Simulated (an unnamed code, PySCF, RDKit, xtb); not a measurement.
# SnH2O2F2: ranking a sample of isomers

A sample of isomers of SnH2O2F2 is drawn. Aim: find which of them has the lowest free energy at 298.15 K, then its properties. The sample is small against all isomers, and the most stable one of this formula need not be in it.

Plan: many cheap relaxations first (GFN2-xTB), then density-functional screening, relaxation at PBE0-D4/def2-SVP, vibrations and a final energy. The numbers are computed, not measured.

## (1) Candidates

Isomers were drawn by moving bonds and hydrogen atoms under normal valences; this is a sample, not all of them. O–O, O–halogen and N–halogen bonds and N–N–N chains are not drawn. That gives 1 candidate.

| label | SMILES | spin |
| --- | --- | --- |
| c352 | [OH][Sn]([OH])([F])[F] | singlet |

Candidates are built by distance geometry, with a force field where one applies, in up to four conformers (letters a to d).

## (2) Cheap relaxation of all starts

All 2 starts are relaxed the same way. One of them, c352b (drawn by moving bonds, embedded by distance geometry and UFF), in full:

start.xyz reads:

```xyz
7
c352b
F      4.042602     1.645798    -2.099467
F      3.350363     1.555554     0.973313
O      1.258519     0.458159    -1.118572
O      1.854862     3.596057    -0.891728
Sn     2.605667     1.858710    -0.773346
H      0.517294     0.714156    -0.403636
H      1.423065     3.660416    -1.772904
```

Started as:

```
$ xtb start.xyz --gfn 2 --opt
```

What it wrote, shortened:

```text
* xtb version 6.7.1
[...]
          :  # basis functions                  28          :
[...]
          :  # electrons                        32          :
[...]
          :  Hamiltonian                  GFN2-xTB          :
[...]
          :  net charge                          0          :
          :  unpaired electrons                  0          :
[...]
   *** convergence criteria satisfied after 16 iterations ***
[...]
   *** GEOMETRY OPTIMIZATION CONVERGED AFTER 39 ITERATIONS ***
[...]
   *** convergence criteria satisfied after 3 iterations ***
[...]
         ::                     SUMMARY                     ::
         :::::::::::::::::::::::::::::::::::::::::::::::::::::
         :: total energy             -20.753747263948 Eh    ::
         :: gradient norm              0.000363032567 Eh/a0 ::
         :: HOMO-LUMO gap              5.360881850667 eV    ::
         ::.................................................::
         :: SCC energy               -20.798340040036 Eh    ::
         :: -> isotropic ES            0.040602751046 Eh    ::
         :: -> anisotropic ES         -0.003299823812 Eh    ::
         :: -> anisotropic XC         -0.006995936048 Eh    ::
         :: -> dispersion             -0.003408799059 Eh    ::
         :: repulsion energy           0.044592776088 Eh    ::
         :: add. restraining           0.000000000000 Eh    ::
         :: total charge              -0.000000000000 e     ::
         :::::::::::::::::::::::::::::::::::::::::::::::::::::
[...]
        16        2.0000           -0.5076724             -13.8145 (HOMO)
        17                         -0.3106637              -8.4536 (LUMO)
[...]
     #   Z          covCN         q      C6AA      α(0)
     1   9          0.710    -0.262    11.910     4.075
     2   9          0.710    -0.263    11.917     4.076
     3   8          1.582    -0.396    20.823     6.158
     4   8          1.582    -0.396    20.824     6.158
     5  50          3.079     0.609   353.883    36.807
     6   1          0.858     0.355     0.571     1.184
     7   1          0.858     0.355     0.571     1.184
[...]
     #   Z sym  total        # sym  WBO       # sym  WBO       # sym  WBO
 ---------------------------------------------------------------------------
     1   9      1.201 --     5      0.801     4      0.154     3      0.144
                             2      0.103
     2   9      1.201 --     5      0.800     3      0.154     4      0.144
                             1      0.103
     3   8      2.218 --     5      0.898     6      0.856     4      0.164
                             2      0.154     1      0.144
     4   8      2.218 --     5      0.898     7      0.856     3      0.164
                             1      0.154     2      0.144
     5  50      3.429 --     3      0.898     4      0.898     1      0.801
                             2      0.800
     6   1      0.874 --     3      0.856
     7   1      0.874 --     4      0.856
 ---------------------------------------------------------------------------
[...]
molecular dipole:
                 x           y           z       tot (Debye)
 q only:       -0.327       0.071      -0.060
   full:       -0.257       0.057      -0.043       0.679
molecular quadrupole (traceless):
[...]
          | TOTAL ENERGY              -20.753747263948 Eh   |
          | GRADIENT NORM               0.000363032567 Eh/α |
          | HOMO-LUMO GAP               5.360881850667 eV   |
           -------------------------------------------------
[...]
```

## (3) What the search left

2 of the 2 relaxations converged; 1 ended on a minimum already found. 1 distinct structure remains:

| label | start | SMILES after | spin | energy (kcal/mol) |
| --- | --- | --- | --- | --- |
| c352b | drawn | [OH][Sn]([OH])([F])[F] | singlet | 0.0 |

## (4) Single points on the low minima

A choice of the minima (the low ones first, few conformers of a pattern, up to a cap) and the lowest that fell apart get a single point at r2SCAN-D4/def2-SVP on the tight-binding geometry, and one at HF/STO-3G for comparison. The lowest singlets are also tried as triplets at the same geometry (label ending in t). The first, c352b:

input.yaml reads:

```yaml
crystal:
  periodic: [false, false, false]
  atoms:
    - {symbol: F, position_ang: [3.617926, 1.519792, -2.085431]}
    - {symbol: F, position_ang: [3.073108, 1.837047, 0.840967]}
    - {symbol: O, position_ang: [0.938809, 0.568042, -0.858062]}
    - {symbol: O, position_ang: [1.655613, 3.638165, -1.241210]}
    - {symbol: Sn, position_ang: [2.232720, 1.909041, -0.854585]}
    - {symbol: H, position_ang: [1.179159, -0.213161, -0.347835]}
    - {symbol: H, position_ang: [2.355037, 4.229924, -1.540183]}
basis:
  gaussian:
    orbitals: def2-SVP
hamiltonian:
  xc: r2scan
  dispersion: d4
scf:
  lower_state_search: off
output: {orbitals: {seedname: orbitals}}
```

Started as:

```
$ dft run input.yaml --threads 2 --pin off --max-ram 5220MiB --events-out events.jsonl --progress --plain --runs-dir runs
```

What it wrote, shortened:

```text
Warning: RAYON_NUM_THREADS=2 ignored (pool sized by the plan → 2); use --threads N
Functional definition: r2SCAN
  name "r2SCAN"
[...]
989 factors; their error is unknown
[...]
mean field -15383.66806661 eV, -565.3393740232 hartree, gradient 3.2e-6 eV, S^2 0.000000; 0 other end points of the search recorded, 0 dependent functions left out
reference -15383.66807897 eV, -565.3393744774 hartree; 29, 29 occupied and 63, 63 virtual orbitals, 989 factors
Total energy: -15383.69909056 eV, -565.3405141324 hartree
Checks for a lower state left out: stability, starts, cluster_reference, orbital_swaps, neighbouring_geometries, increment
```

Wall time 1.5 s (2 threads of Arm Neoverse V1, shared host).

Relative energies in kcal/mol, each column from its lowest structure that stays in one piece:

| label | SMILES | spin | GFN2-xTB | HF/STO-3G | r2SCAN-D4/def2-SVP |
| --- | --- | --- | --- | --- | --- |
| c352b | [OH][Sn]([OH])([F])[F] | singlet | 0.0 | 0.0 | 0.0 |
| c352bt | [OH][Sn]([OH])([F])[F] | triplet | – | – | 130.0 |

## (5) Refinement at PBE0-D4/def2-SVP

2 candidates are relaxed at PBE0-D4/def2-SVP (chosen among the lowest in one piece, with other spins of them). The first, c352b:

input.yaml: that of step 4 with these lines changed.

```diff
@@ -14,6 +14,7 @@
 hamiltonian:
-  xc: r2scan
+  xc: {name: PBE0}
   dispersion: d4
 scf:
-  lower_state_search: off
-output: {orbitals: {seedname: orbitals}}
+  lower_state_search: "off"
+relax:
+  f_tol: 0.003
```

Started as:

```
$ dft run input.yaml --threads 2 --pin off --max-ram 5220MiB --events-out events.jsonl --progress --plain --runs-dir runs
```

What it wrote, shortened:

```text
Warning: RAYON_NUM_THREADS=2 ignored (pool sized by the plan → 2); use --threads N
[...]
Functional definition: PBE0
  name "PBE0"
[...]
1040 factors; integrals over basis functions are off by at most 2.0e-4 eV
[...]
mean field -15376.35155567 eV, -565.0704972054 hartree, gradient 5.0e-6 eV, S^2 0.000000; 0 other end points of the search recorded, 0 dependent functions left out
[...]
reference -15376.35158527 eV, -565.0704982933 hartree; 29, 29 occupied and 63, 63 virtual orbitals, 1040 factors
relax step   1: F+E_penalty+E_count = -15376.46409428 eV  Δ(F+E_penalty+E_count) = +0.000e0 eV  max|allowed force component| = 2.151e0 eV/Å  Δτ_max = 0.0000 Å  (15 SCF iters, accepted)
[...]
relax step   3: F+E_penalty+E_count = -15376.69376159 eV  Δ(F+E_penalty+E_count) = -1.324e-2 eV  max|allowed force component| = 7.155e-2 eV/Å  Δτ_max = 0.0430 Å  (21 SCF iters, accepted)
[...]
relax step  10: F+E_penalty+E_count = -15376.69603430 eV  Δ(F+E_penalty+E_count) = -4.993e-6 eV  max|allowed force component| = 5.850e-4 eV/Å  Δτ_max = 0.0015 Å  (14 SCF iters, accepted)
Total energy: -15376.69606353 eV, -565.0831576359 hartree
Atom 0 at     3.733005     1.572725    -2.093016 Å, force    -0.000211     0.000083     0.000334 eV/Å
Atom 1 at     3.147984     1.743901     0.890455 Å, force    -0.000148    -0.000014    -0.000452 eV/Å
Atom 2 at     0.914565     0.544314    -0.930395 Å, force    -0.000122    -0.000029    -0.000119 eV/Å
Atom 3 at     1.617983     3.677480    -1.176772 Å, force    -0.000049     0.000215     0.000108 eV/Å
Atom 4 at     2.315723     1.892453    -0.835277 Å, force     0.000585    -0.000070     0.000133 eV/Å
Atom 5 at     1.062894    -0.158186    -0.283241 Å, force    -0.000071    -0.000285     0.000169 eV/Å
Atom 6 at     2.260218     4.216163    -1.658094 Å, force     0.000016     0.000100    -0.000173 eV/Å
Dipole moment:    -0.072041     0.015249    -0.014569 e Å
Checks for a lower state left out: stability, starts, cluster_reference, orbital_swaps, neighbouring_geometries, increment
```

Wall time 20 s (2 threads of Arm Neoverse V1, shared host).

Energy change by step (eV): 0.0000, -0.2164, -0.2297, -0.2307, -0.2310, -0.2314, -0.0485, -0.2319, -0.2319, -0.2319.

After the run. Bond lengths: F1–Sn5 1.922 Å, F2–Sn5 1.922 Å, O3–Sn5 1.947 Å, O4–Sn5 1.947 Å, O3–H6 0.967 Å, O4–H7 0.967 Å. Angles: F1–Sn5–F2 104.8°, F1–Sn5–O3 112.6°, F1–Sn5–O4 107.6°, F2–Sn5–O3 107.6°, F2–Sn5–O4 112.6°, O3–Sn5–O4 111.6°, Sn5–O3–H6 111.1°, Sn5–O4–H7 111.1°.

## (6) The relaxed candidates

| label | spin | r2SCAN-D4/def2-SVP (kcal/mol) | PBE0-D4/def2-SVP, relaxed (kcal/mol) | time | note |
| --- | --- | --- | --- | --- | --- |
| c352b | singlet | 0.0 | 0.0 | 20 s |  |
| c352bt | triplet | 130.0 | 68.6 | 2.7 min | rearranged to [OH].[OH][Sn]([F])[F] ‡ |

‡ marks the bonded skeleton alone, with all bonds drawn single: no Lewis structure was assigned that passes a check against the bond lengths.

c352b: Bond lengths: F1–Sn5 1.922 Å, F2–Sn5 1.922 Å, O3–Sn5 1.947 Å, O4–Sn5 1.947 Å, O3–H6 0.967 Å, O4–H7 0.967 Å. Angles: F1–Sn5–F2 104.8°, F1–Sn5–O3 112.6°, F1–Sn5–O4 107.6°, F2–Sn5–O3 107.6°, F2–Sn5–O4 112.6°, O3–Sn5–O4 111.6°, Sn5–O3–H6 111.1°, Sn5–O4–H7 111.1°.

c352bt: Bond lengths: F1–Sn5 1.934 Å, F2–Sn5 1.991 Å, O3–Sn5 2.005 Å, O3–H6 0.968 Å, O4–H7 0.997 Å. Angles: F1–Sn5–F2 100.5°, F1–Sn5–O3 102.5°, F2–Sn5–O3 103.4°, Sn5–O3–H6 111.5°.

## (7) Vibrations and thermal terms

The lowest few in one piece go on as finalists. Harmonic vibrations at PBE0-D4/def2-SVP test each finalist and give the zero-point energy and the thermal terms. The first, c352b:

input.yaml reads:

```yaml
crystal:
  periodic: [false, false, false]
  atoms:
    - {symbol: F, position_ang: [3.733005, 1.572725, -2.093016]}
    - {symbol: F, position_ang: [3.147984, 1.743901, 0.890455]}
    - {symbol: O, position_ang: [0.914565, 0.544314, -0.930395]}
    - {symbol: O, position_ang: [1.617983, 3.677480, -1.176772]}
    - {symbol: Sn, position_ang: [2.315723, 1.892453, -0.835277]}
    - {symbol: H, position_ang: [1.062894, -0.158186, -0.283241]}
    - {symbol: H, position_ang: [2.260218, 4.216163, -1.658094]}
basis:
  gaussian: {orbitals: def2-SVP}
hamiltonian: {xc: pbe0, dispersion: d4}
scf: {lower_state_search: off}
phonons: {}
```

Started as:

```
$ dft run input.yaml --threads 2 --pin off --max-ram 5220MiB --events-out events.jsonl --progress --plain --runs-dir runs
```

What it wrote, shortened:

```text
Warning: RAYON_NUM_THREADS=2 ignored (pool sized by the plan → 2); use --threads N
[... 2 set-up lines as earlier in the session ...]
[...]
1041 factors; integrals over basis functions are off by at most 2.3e-4 eV
[...]
mean field -15376.58577668 eV, -565.0791046687 hartree, gradient 6.6e-6 eV, S^2 0.000000; 0 other end points of the search recorded, 0 dependent functions left out
[...]
reference -15376.58580567 eV, -565.0791057343 hartree; 29, 29 occupied and 63, 63 virtual orbitals, 1041 factors
[...]
1041 factors; integrals over basis functions are off by at most 2.3e-4 eV
mean field -15376.58574765 eV, -565.0791036021 hartree, gradient 2.5e-6 eV, S^2 0.000000; 0 other end points of the search recorded, 0 dependent functions left out
[...]
reference -15376.58577665 eV, -565.0791046676 hartree; 29, 29 occupied and 63, 63 virtual orbitals, 1041 factors
[...]
Total energy: -15376.69608001 eV, -565.0831582416 hartree
Atom 0 at     3.733005     1.572725    -2.093016 Å, force    -0.000006     0.000382    -0.000216 eV/Å
Atom 1 at     3.147984     1.743901     0.890455 Å, force    -0.000320    -0.000340     0.000085 eV/Å
Atom 2 at     0.914565     0.544314    -0.930395 Å, force     0.000170    -0.000003     0.000171 eV/Å
Atom 3 at     1.617983     3.677480    -1.176772 Å, force     0.000245     0.000025    -0.000018 eV/Å
Atom 4 at     2.315723     1.892453    -0.835277 Å, force    -0.000049     0.000080     0.000019 eV/Å
Atom 5 at     1.062894    -0.158186    -0.283241 Å, force    -0.000088    -0.000249     0.000228 eV/Å
Atom 6 at     2.260218     4.216163    -1.658094 Å, force     0.000049     0.000105    -0.000269 eV/Å
Dipole moment:    -0.072040     0.015249    -0.014570 e Å
Vibrations: 95.40 127.81 136.95 178.07 182.83 189.67 206.90 630.64 662.67 669.94 682.43 879.63 902.12 3870.47 3871.93 cm⁻¹, zero-point energy 0.823717 eV
Checks for a lower state left out: stability, starts, cluster_reference, orbital_swaps, neighbouring_geometries, increment
```

It took 71 s on 2 threads of Arm Neoverse V1, shared host.

## (8) Zero-point energy and free-energy terms

At 298.15 K and 1 atm, ideal gas, rigid rotor and harmonic oscillator:

| label | SMILES | spin | point group | lowest mode (cm⁻¹) | zero-point (kcal/mol) | G − E (kcal/mol) |
| --- | --- | --- | --- | --- | --- | --- |
| c352b | [OH][Sn]([OH])([F])[F] | singlet | C2 | 95 | 19.0 | -1.9 |
| c352bt | [OH].[OH][Sn]([F])[F] ‡ | triplet | C1 | 58 | 17.3 | -5.2 |

Chiral structures get −RT ln 2 for their mirror image.

‡ marks the bonded skeleton alone, with all bonds drawn single: no Lewis structure was assigned that passes a check against the bond lengths.

## (9) The final energy

Single points at CCSD(T)/def2-SVP + MP2/def2-TZVPP - MP2/def2-SVP on the refined geometries decide the order.

c352b, CCSD(T)/def2-SVP:

input.yaml: that of step 7 with these lines changed.

```diff
@@ -11,5 +11,7 @@
 basis:
-  gaussian: {orbitals: def2-SVP}
-hamiltonian: {xc: pbe0, dispersion: d4}
-scf: {lower_state_search: off}
-phonons: {}
+  gaussian:
+    orbitals: def2-SVP
+total_charge: 0
+correlation:
+  method: ccsd_t
+  frozen_orbitals: {Sn: 4, F: 1, O: 1, H: 0}
```

Started as:

```
$ dft run input.yaml --threads 2 --pin off --max-ram 5220MiB --events-out events.jsonl --progress --plain --runs-dir runs
```

What it wrote, shortened:

```text
Warning: RAYON_NUM_THREADS=2 ignored (pool sized by the plan → 2); use --threads N
Functional definition: HF
  name "HF"
[...]
956 factors; integrals over basis functions are off by at most 6.3e-4 eV
[...]
mean field -15317.17133014 eV, -562.8956640310 hartree, gradient 2.2e-6 eV, S^2 0.000000; 0 other end points of the search recorded, 0 dependent functions left out
8 core orbitals not correlated: weight in the atoms' cores, before any rotation towards them, 1.000 or more for the frozen orbitals, at most 0.000 for the correlated occupied ones
reference -15317.17133014 eV, -562.8956640310 hartree; 21, 21 occupied and 63, 63 virtual orbitals, 956 factors
second order -23.60650119 eV of doubles, -0.00000000 eV of singles
cycle   1  -23.17580652 eV  change    4.3e-1 eV  update   1.2e-1
[...]
cycle   9  -23.85538757 eV  change    9.3e-6 eV  update   2.7e-5
perturbative correction -0.47633959 eV, -0.0175051569 hartree
Total energy: -15341.50305730 eV, -563.7898385113 hartree
```

It took 11 s on 2 threads of Arm Neoverse V1, shared host.

## (10) c352b at MP2/def2-TZVPP

input.yaml: that of step 9 with these lines changed.

```diff
@@ -12,6 +12,5 @@
   gaussian:
-    orbitals: def2-SVP
-total_charge: 0
+    orbitals: def2-TZVPP
 correlation:
-  method: ccsd_t
+  method: mp2
   frozen_orbitals: {Sn: 4, F: 1, O: 1, H: 0}
```

Started as:

```
$ dft run input.yaml --threads 2 --pin off --max-ram 5220MiB --events-out events.jsonl --progress --plain --runs-dir runs
```

What it wrote:

```text
Warning: RAYON_NUM_THREADS=2 ignored (pool sized by the plan → 2); use --threads N
[... 2 set-up lines as earlier in the session ...]
  exchange = exact_x
  correlation = 0
1452 factors; integrals over basis functions are off by at most 8.1e-4 eV
mean field evaluation 1: about -15324.1546 eV, gradient 6.1e1 eV
mean field evaluation 2: about -15324.3334 eV, gradient 6.1e1 eV
mean field evaluation 4: about -15330.2030 eV, gradient 2.5e0 eV
mean field evaluation 8: about -15330.2531 eV, gradient 3.8e-1 eV
mean field -15330.25337604 eV, -563.3764203506 hartree, gradient 3.5e-6 eV, S^2 0.000000; 0 other end points of the search recorded, 0 dependent functions left out
8 core orbitals not correlated: weight in the atoms' cores, before any rotation towards them, 1.000 or more for the frozen orbitals, at most 0.000 for the correlated occupied ones
reference -15330.25337604 eV, -563.3764203506 hartree; 21, 21 occupied and 173, 173 virtual orbitals, 1452 factors
second order -35.55728385 eV of doubles, -0.00000000 eV of singles
Total energy: -15365.81065990 eV, -564.6831264306 hartree
```

It took 4.5 s on 2 threads of Arm Neoverse V1, shared host.

## (11) c352bt at CCSD(T)/def2-SVP

input.yaml reads:

```yaml
crystal:
  periodic: [false, false, false]
  atoms:
    - {symbol: F, position_ang: [2.968159, 1.600425, -2.671462]}
    - {symbol: F, position_ang: [2.922072, 2.447711, 0.225104]}
    - {symbol: O, position_ang: [1.531624, -0.222348, -0.657381]}
    - {symbol: O, position_ang: [2.129685, 4.281440, -1.350938]}
    - {symbol: Sn, position_ang: [1.733001, 1.701472, -1.186346]}
    - {symbol: H, position_ang: [1.033550, -0.313445, 0.167337]}
    - {symbol: H, position_ang: [2.734281, 3.993596, -0.612653]}
basis:
  gaussian:
    orbitals: def2-SVP
scf:
  omitted_lower_state_checks: [cluster_reference]
correlation:
  method: ccsd_t
  frozen_orbitals: {Sn: 4, F: 1, O: 1, H: 0}
magnetization:
  spin_polarized: true
  initial_magnetization: 2
```

Started as:

```
$ dft run input.yaml --threads 2 --pin off --max-ram 5220MiB --events-out events.jsonl --progress --plain --runs-dir runs
```

What it wrote, shortened:

```text
Warning: RAYON_NUM_THREADS=2 ignored (pool sized by the plan → 2); use --threads N
[... 2 set-up lines as earlier in the session ...]
[...]
956 factors; integrals over basis functions are off by at most 7.1e-4 eV
[...]
mean field -15315.00853369 eV, -562.8161827276 hartree, gradient 8.2e-6 eV, S^2 2.027502; 7 other end points of the search recorded, 0 dependent functions left out
8 core orbitals not correlated: weight in the atoms' cores, before any rotation towards them, 1.000 or more for the frozen orbitals, at most 0.000 for the correlated occupied ones
reference -15315.00853369 eV, -562.8161827276 hartree; 22, 20 occupied and 62, 64 virtual orbitals, 956 factors
second order -22.16107119 eV of doubles, -0.00000000 eV of singles
cycle   1  -22.09730481 eV  change    6.4e-2 eV  update   1.2e-1
[...]
cycle  17  -22.79025421 eV  change   -1.1e-5 eV  update   2.9e-5
perturbative correction -0.44316366 eV, -0.0162859642 hartree
Total energy: -15338.24195157 eV, -563.6699950863 hartree
Checks for a lower state left out: cluster_reference
```

It took 58 s on 2 threads of Arm Neoverse V1, shared host; peak memory 0.92 GiB.

## (12) The ranking

Energies in kcal/mol from c352b; G adds the thermal terms to the CCSD(T)/def2-SVP + MP2/def2-TZVPP - MP2/def2-SVP energy.

| label | SMILES | spin | PBE0-D4/def2-SVP | HF/def2-SVP | MP2/def2-SVP | CCSD(T)/def2-SVP + MP2/def2-TZVPP - MP2/def2-SVP | G | share at equilibrium | T1 |
| --- | --- | --- | --- | --- | --- | --- | --- | --- | --- |
| c352b | [OH][Sn]([OH])([F])[F] | singlet | 0.0 | 0.0 | 0.0 | 0.0 | 0.0 | 100.0 % | 0.013 |
| c352bt | [OH].[OH][Sn]([F])[F] ‡ | triplet | 68.6 | 49.9 | 83.2 | 83.9 | 80.6 | < 0.1 % | 0.015 |

‡ marks the bonded skeleton alone, with all bonds drawn single: no Lewis structure was assigned that passes a check against the bond lengths.

Lowest found: c352b, `[OH][Sn]([OH])([F])[F]`, a singlet of point group C2. Bond lengths: F1–Sn5 1.922 Å, F2–Sn5 1.922 Å, O3–Sn5 1.947 Å, O4–Sn5 1.947 Å, O3–H6 0.967 Å, O4–H7 0.967 Å. Angles: F1–Sn5–F2 104.8°, F1–Sn5–O3 112.6°, F1–Sn5–O4 107.6°, F2–Sn5–O3 107.6°, F2–Sn5–O4 112.6°, O3–Sn5–O4 111.6°, Sn5–O3–H6 111.1°, Sn5–O4–H7 111.1°.

```xyz
7

F     3.7330    1.5727   -2.0930
F     3.1480    1.7439    0.8905
O     0.9146    0.5443   -0.9304
O     1.6180    3.6775   -1.1768
Sn    2.3157    1.8925   -0.8353
H     1.0629   -0.1582   -0.2832
H     2.2602    4.2162   -1.6581
```

(Continued in part 2 of 2.)
